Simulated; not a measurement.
# HfGa (CsCl type): from the first guess to the electronic structure, part 2 of 2

Aim: bring HfGa (CsCl type) to zero pressure, then compute its bands, density of states and charges. The cell was built by placing the elements on the sites of a structure type; the runs don't test whether it is the stable form.

DFT PBE, scalar-relativistic, plane waves, PAW. The steps go on from the part before.

## Step 6: The electronic structure

File input.yaml:

```yaml
crystal:
  lattice:
    - [3.343023042, 0.0, 0.0]
    - [0.0, 3.343023042, 0.0]
    - [0.0, 0.0, 3.343023042]
  atoms:
    - { symbol: Hf, position: [0.0, 0.0, 0.0] }
    - { symbol: Ga, position: [0.5, 0.5, 0.5] }
basis:
  ecutwfc: 420
  ecutrho_ratio: 4
kpoints:
  mp_grid: { grid: [10, 10, 10] }
  band_path:
    path:
      - [[0.0, 0.0, 0.0], [0.0, 0.5, 0.0], [0.5, 0.5, 0.0], [0.0, 0.0, 0.0], [0.5, 0.5, 0.5], [0.0, 0.5, 0.0]]
      - [[0.5, 0.5, 0.5], [0.5, 0.5, 0.0]]
    npoints: 14
hamiltonian:
  xc: pbe
scf:
  occupations: { method: gaussian, width: 0.05 }
  n_extra_bands: 13
output:
  forces: true
  stress: true
  eigenvalues: true
  populations: true
  dos: { projected: true, de: 0.02, nscf_kmesh: { grid: [15, 15, 15] } }
  bader: true
  write_density: true
  write_potential: true
  elf: true
  volumetric_format: npy
```

The run is started by

```
> dft run input.yaml --threads 2 --pin off --max-ram 2662MiB --backend cpu --events-out ev --progress --plain --runs-dir out
```

Log:

```text
Warning: RAYON_NUM_THREADS=2 ignored (pool sized by the plan → 2); use --threads N
scf.n_extra_bands = 13 over 20 filled bands (N_el = 39.0): the run solves 33 bands
Engine: dft, aarch64-unknown-linux-gnu
Pseudopotentials: kind: paw
Pseudopotential: Hf, paw, valence charge 26, recommended cutoff 420 eV (normal), Hf.paw
Pseudopotential: Ga, paw, valence charge 13, recommended cutoff 420 eV (normal), Ga.paw
Functional definition: PBE
  parameter kappa = 0.804
  parameter beta = 0.06672455060314922
  exchange = pbe_x(kappa = kappa, mu = beta*pi^2/3)
  correlation = pbe_c(beta = beta)
Crystal: 2 atoms, lattice volume = 37.361 Å³
Basis set: ecut = 420 eV, 739 PW (Γ), exchange–correlation on 48×48×48 points (8 copies of the dense FFT grid, shifted against one another)
Bands: 33, of which v1, the nominal top of the filled ones, is band 20 counted from 1 (19 counted from 0)
Symmetry: 48 space group operations
Space group: Pm-3m (ITA 221), of the structure as read, at distance tolerance 3.3e-5 Å
k-points: 56 of 1000
Non-local potential: Hf, projectors of the file, l = 0: 3, l = 1: 2, l = 2: 2, l = 3: 3
Non-local potential: Ga, projectors of the file, l = 0: 2, l = 1: 2, l = 2: 3, l = 3: 1
PAW form: soft (Blöchl's): semilocal exchange-correlation on the pseudo side does not see the compensation charge
PAW one-centre angular grid: Hf, 590 points (default); XC on 64 Gauss nodes
PAW one-centre angular grid: Ga, 590 points (default); XC on 64 Gauss nodes
Initial density: superposition of atomic densities (neutral atoms: chi_scale 0, normalization atom), corrected by the library's trained network
Initial wavefunctions: pseudopotential atomic-orbital guess
Functional: x = pbe(κ = 0.804, μ = 0.2195149727645171), c = pbe(β = 0.06672455060314922)
SCF iter   1: F=—  HF=-19504.887612 eV  |F-HF|=—  |Δ(HF+E_count)|=         —  Δρ=5.20e-3  dr2=9.70e-3  ethr=1.77e-3  ⟨swp⟩=5.4  Hψ=7712  notcnv=0  defer=45
preconditioner: auto → Kerker (q_TF=auto, 2.748 Å⁻¹)  [metal: Δε(μ)=0.040 eV  Ē_g=24.480 eV  σ=0.050 eV  W_gap=0.41  n_scr=18 (ndim 8)  ℏωp=37.0 eV  f_vac=0.000  D(μ)=2.69/eV (n_scr^D=26)]
SCF iter   2: F=—  HF=-19504.886343 eV  |F-HF|=—  |Δ(HF+E_count)|=   1.27e-3  Δρ=3.12e-3  dr2=3.72e-3  ethr=2.49e-5  ⟨swp⟩=1.6  Hψ=2352  notcnv=0  defer=140
SCF iter   3: F=—  HF=-19504.885837 eV  |F-HF|=—  |Δ(HF+E_count)|=   5.06e-4  Δρ=6.58e-4  dr2=1.68e-4  ethr=9.54e-6  ⟨swp⟩=2.0  Hψ=1983  notcnv=0  defer=140
SCF iter   4: F=—  HF=-19504.885602 eV  |F-HF|=—  |Δ(HF+E_count)|=   2.35e-4  Δρ=3.66e-4  dr2=3.01e-5  ethr=4.31e-7  ⟨swp⟩=2.1  Hψ=2596  notcnv=0  defer=140
SCF iter   5: F=—  HF=-19504.885616 eV  |F-HF|=—  |Δ(HF+E_count)|=   1.41e-5  Δρ=8.57e-5  dr2=1.88e-6  ethr=7.72e-8  ⟨swp⟩=2.0  Hψ=2503  notcnv=0  defer=140
SCF iter   6: F=—  HF=-19504.885616 eV  |F-HF|=—  |Δ(HF+E_count)|=   2.03e-7  Δρ=2.16e-5  dr2=1.42e-7  ethr=4.83e-9  ⟨swp⟩=2.1  Hψ=2596  notcnv=0  defer=140
SCF iter   7: F=-19504.885616 eV  HF=-19504.885616 eV  |F-HF|=7.21e-8  |Δ(HF+E_count)|=   7.66e-8  Δρ=1.86e-5  dr2=5.53e-8  ethr=2.56e-10  ⟨swp⟩=12.5  Hψ=13901  notcnv=0
SCF 1 converged in 7 iterations: F = -19504.885616 eV  dr2 = 5.53e-8
NSCF: frozen V_eff on 86 k-points
NSCF: frozen V_eff on 120 k-points
SCF converged after 7 iterations
Free energy (F): -19504.885616 eV
Harris-Foulkes:  -19504.885616 eV  (|F-HF|=7.21e-8)
Internal energy: -19504.881709 eV  (E = F + TS)
E sigma→0 (E₀):  -19504.883662 eV
Entropy (-TS):   -0.003907 eV (-1.954 meV/atom)
Fermi energy:    17.263005 eV
--- Per-component energies (eV) ---
  E_band       = 19.396434
  E_kinetic    = 540.021556
  E_local      = -6826.284764  (includes V_loc(G=0)·N_el)
  E_nonlocal   = -822.406035
  E_hartree    = 3217.816606
  E_xc         = -369.932059
  E_vxc        = -325.260924  (∫ρ·V_xc dr)
  E_paw        = -8913.066782  (= ΣΔE_a)
  E_vpaw       = 1017.699669  (= ΣTr[D̂ρ^β])
  E_aug_tail   = -0.000120  (compensation charges beyond the density's cutoff)
  E_ewald      = -6331.030110
  E_smearing   = -0.003907  (= −TS)
  E_closure    = 0.000000  (closes the sum)
  Σ components = -19504.885616   (vs F -19504.885616, Δ=0.00e0)
--- Forces (eV/Å), atoms counted from 1 ---
  atom   1  Hf     0.00000000    -0.00000000    -0.00000000
  atom   2  Ga     0.00000000     0.00000000     0.00000000
  max |Σ_I F_I| component: 2.43e-29 eV/Å
--- Stress (GPa, compression-positive) ---
        0.001675      -0.000000       0.000000
       -0.000000       0.001675       0.000000
        0.000000      -0.000000       0.001675
  P = ⅓ Tr σ = 0.0017 GPa (0.017 kbar)
--- Band table (eV; the first three rows and the last of 56) ---
  k-point 0: bands = ["-44.9566", "-13.5203", "-13.5203", "-13.5203", "2.3717", "2.3717", "2.4574", "2.4574", "2.4574", "5.0593", "5.0651", "5.0651", "5.0651", "5.0900", "5.0900", "5.0900", "7.0091", "15.8258", "15.8258", "20.6367", "20.6367", "20.6367", "20.8598", "20.8598", "20.8598", "24.5425", "29.4005", "29.4005", "32.6325", "32.6325", "32.6325", "37.5557", "37.5557"]
  k-point 1: bands = ["-44.9556", "-13.5473", "-13.5181", "-13.5181", "2.3732", "2.3825", "2.4553", "2.4553", "2.4578", "5.0595", "5.0648", "5.0663", "5.0663", "5.0870", "5.0913", "5.0913", "7.1772", "15.7206", "15.8842", "19.6355", "19.6355", "20.0848", "20.8799", "21.9637", "21.9637", "25.2943", "28.4764", "29.8216", "32.8187", "32.8187", "33.6862", "36.1094", "36.1094"]
  k-point 2: bands = ["-44.9531", "-13.6171", "-13.5122", "-13.5122", "2.3769", "2.4106", "2.4497", "2.4497", "2.4587", "5.0601", "5.0640", "5.0690", "5.0690", "5.0792", "5.0948", "5.0948", "7.6692", "15.1030", "16.0456", "18.6922", "18.6922", "19.7108", "20.9334", "23.2369", "23.2369", "26.3377", "26.9968", "31.2726", "32.5696", "32.5696", "34.1133", "35.2666", "35.2666"]
  k-point 55: bands = ["-44.9267", "-13.7248", "-13.7248", "-13.7248", "2.4059", "2.4059", "2.4059", "2.5511", "2.5511", "5.0274", "5.0795", "5.0795", "5.0795", "5.0843", "5.0843", "5.0843", "13.5202", "13.5202", "13.5202", "14.4133", "21.3522", "21.3522", "21.3522", "22.7550", "22.7550", "25.1372", "26.9132", "26.9132", "26.9132", "40.7146", "40.7146", "40.7146", "41.7217"]
--- Löwdin populations: 2 sites ---
  site symbol       q [e]
     0     Hf     25.5645
     1     Ga     13.3931
  spilling = 0.001089 (of n_electrons = 39.000000)
--- Bader charges: 2 sites ---
  site symbol  charge [e]  shift [e]
     0     Hf      0.8640     0.0000
     1     Ga     -0.8640     0.0000
  estimated error of the sums over rays = 3.4e-4 e
```

Wall time 8.4 s (2 threads of Arm Neoverse V2, shared host); peak memory 0.36 GiB.

Read off: volume 18.680 Å³/atom, pressure 0.00 GPa, a metal on this mesh.

From the band file, the three levels under and over the Fermi level at the path's corners (eV, zero at the Fermi level):

```
point              filled           empty
    Γ  -10.25 -1.44 -1.44  3.37 3.37 3.37
    X   -6.92 -5.92 -0.72  0.10 0.10 3.82
    M   -2.10 -2.10 -1.71  1.76 1.76 5.32
    R   -3.74 -3.74 -2.85  4.09 4.09 4.09
```

Bands that cross the Fermi level on the path (counted from 0), with the number of crossings: 19: 8.

States per cell in windows of 1 eV (zero at the Fermi level), total and by projection:

```csv
from,to,total,Hf 5d,Ga 4p,Ga 4s
-7,-6,0.81,0.27,0.10,0.40
-6,-5,0.24,0.09,0.06,0.07
-5,-4,0.35,0.10,0.16,0.04
-4,-3,1.10,0.43,0.50,0.05
-3,-2,0.96,0.43,0.44,0.04
-2,-1,1.30,0.78,0.46,0.02
-1,0,1.08,0.76,0.18,0.05
0,1,2.03,1.43,0.43,0.05
1,2,1.53,1.06,0.31,0.05
2,3,1.41,1.12,0.12,0.04
3,4,0.91,0.57,0.13,0.11
4,5,1.16,0.65,0.21,0.21
5,6,1.70,1.00,0.35,0.18
```

Below -7 eV the file holds 1.0 more states, down to its end at -10 eV.

The projection uses the shells of the potentials' files: it has no valence p orbitals on Hf, so such weight is missing from the shares.

Density in a lattice plane of the grid's cell (edges 3.34 and 3.34 Å, at 0.000 of the third edge), which holds Hf.

Ten even steps from ' ' (0.16 e/Å³) to '@' (35.47 e/Å³):
```
%%##**==::..                          ..::==**##
**++==::..                              ..::==++
----::..                                  ..::--
......                                      ....
                                                
                                                
                                                
                                                
                                                
                                                
                                                
                                                
                                                
                                                
                                                
......                                      ....
----::..                                  ..::--
**++==::..                              ..::==++
%%##**==::..                          ..::==**##
@@%%##==::..                          ..::==##%%
```
Columns run along the first of these edges and rows up along the second, over one cell in 24 and 20 even steps from the bottom left corner. Atoms in the plane (fractional): Hf at (0.00, 0.00).

ELF in the same plane.

Ten even steps from '0' (0.13) to '9' (0.84):
```
999997521123332112579999
999986411123332111468999
999864200123332100246899
887642000123332100024678
654310000123332100001345
322100001233333210000122
110000112333433321100001
111112223334443332221111
333333333344444333333333
333333334444444443333333
333333333344444333333333
111112223334443332221111
110000112333433321100001
322100001233333210000122
654310000123332100001345
887642000123332100024678
999864200123332100246899
999986411123332111468999
999997521123332112579999
899998631123332113689999
```
Columns run along the first of these edges and rows up along the second, over one cell in 24 and 20 even steps from the bottom left corner. Atoms in the plane (fractional): Hf at (0.00, 0.00).

Both are smooth fields of the valence electrons: close to the nuclei they are not physical.

Outside the cores ELF peaks at 0.45 beside Ga, off the lines to its neighbours, 1.4 Å from Ga.

ELF in the plane through atom 1 (Hf) and two of its nearest Ga neighbours, 7.2 Å on a side, that atom in the middle and its first bond to the right.

Ten even steps from ' ' (0.05) to '@' (0.84):
```
====::::--++==::....--====----------==++==::..--++
==::..==%%@@@@%%++....==--::..    ::--==--..--##@@
--....**@@@@@@@@##....----::  ..    ----::..==@@@@
==....++@@@@@@@@**....==--::      ..--==::  --%%@@
==::....==####**--..--====--::::::----==--....--**
====--..  ......::--====----==--==========--..    
========--------==--::....  ..::==============----
----::::--======::..--++**==::....--==----::::----
::..    ..--==--..--%%@@@@@@##::..--==--..    ..::
::  ....  ::--::..==@@@@@@@@@@==..::--::  ....  ::
::..    ..--==--..::##@@@@@@%%--..--==--..    ..::
----::::----==--....::==**++--..::======--::::----
----==============::..  ....::--==--------========
    ..--==========--==----====--::......  ..--====
**--....--==----::::::--====--..--**####==....::==
@@%%--  ::==--..      ::--==....**@@@@@@@@++....==
@@@@==..::----    ..  ::----....##@@@@@@@@**....--
@@##--..--==--::    ..::--==....++%%@@@@%%==..::==
++--..::==++==----------====--....::==++--::::====
```
Atoms in the plane (Å from the middle): Ga (2.9, 0.0), Ga (1.0, 2.7), Hf (1.9, -2.7), Ga (-1.0, -2.7), Hf (0.0, 0.0), Ga (-2.9, 0.0), Hf (-1.9, 2.7).

## Step 7: Summary of results

What follows sums up all 2 parts. Changes of volume or cell count from the first structure of part 1.

| quantity | value |
| --- | --- |
| space group | Pm-3m (No. 221) |
| conventional cell | a = 3.343 Å, b = 3.343 Å, c = 3.343 Å, α = 90.00°, β = 90.00°, γ = 90.00° |
| volume | 18.680 Å³/atom |
| pressure | 0.00 GPa |
| gap | none (metal) |
| states at the Fermi level | about 1.8 (mean within 0.5 eV; 2.6 at the level itself) per eV per cell |
| Bader charges | Hf +0.86; Ga -0.86 e |
| highest ELF outside the cores | 0.45, about 1.4 Å from Ga |

What this shows: From the first run shown, the volume went from 18.86 to 18.68 Å³/atom (-1.0 %) in 3 runs, where the pressure is zero within 0.01 GPa. There is no gap at this level of theory; the largest share of the states at the Fermi level is Hf 5d (74 % of the projected weight). Hf gives up the most charge, +0.86 e by Bader's partition. Spin–orbit coupling is left out, though the cell holds Hf; in elements this heavy it can shift levels and gaps by tenths of an eV.
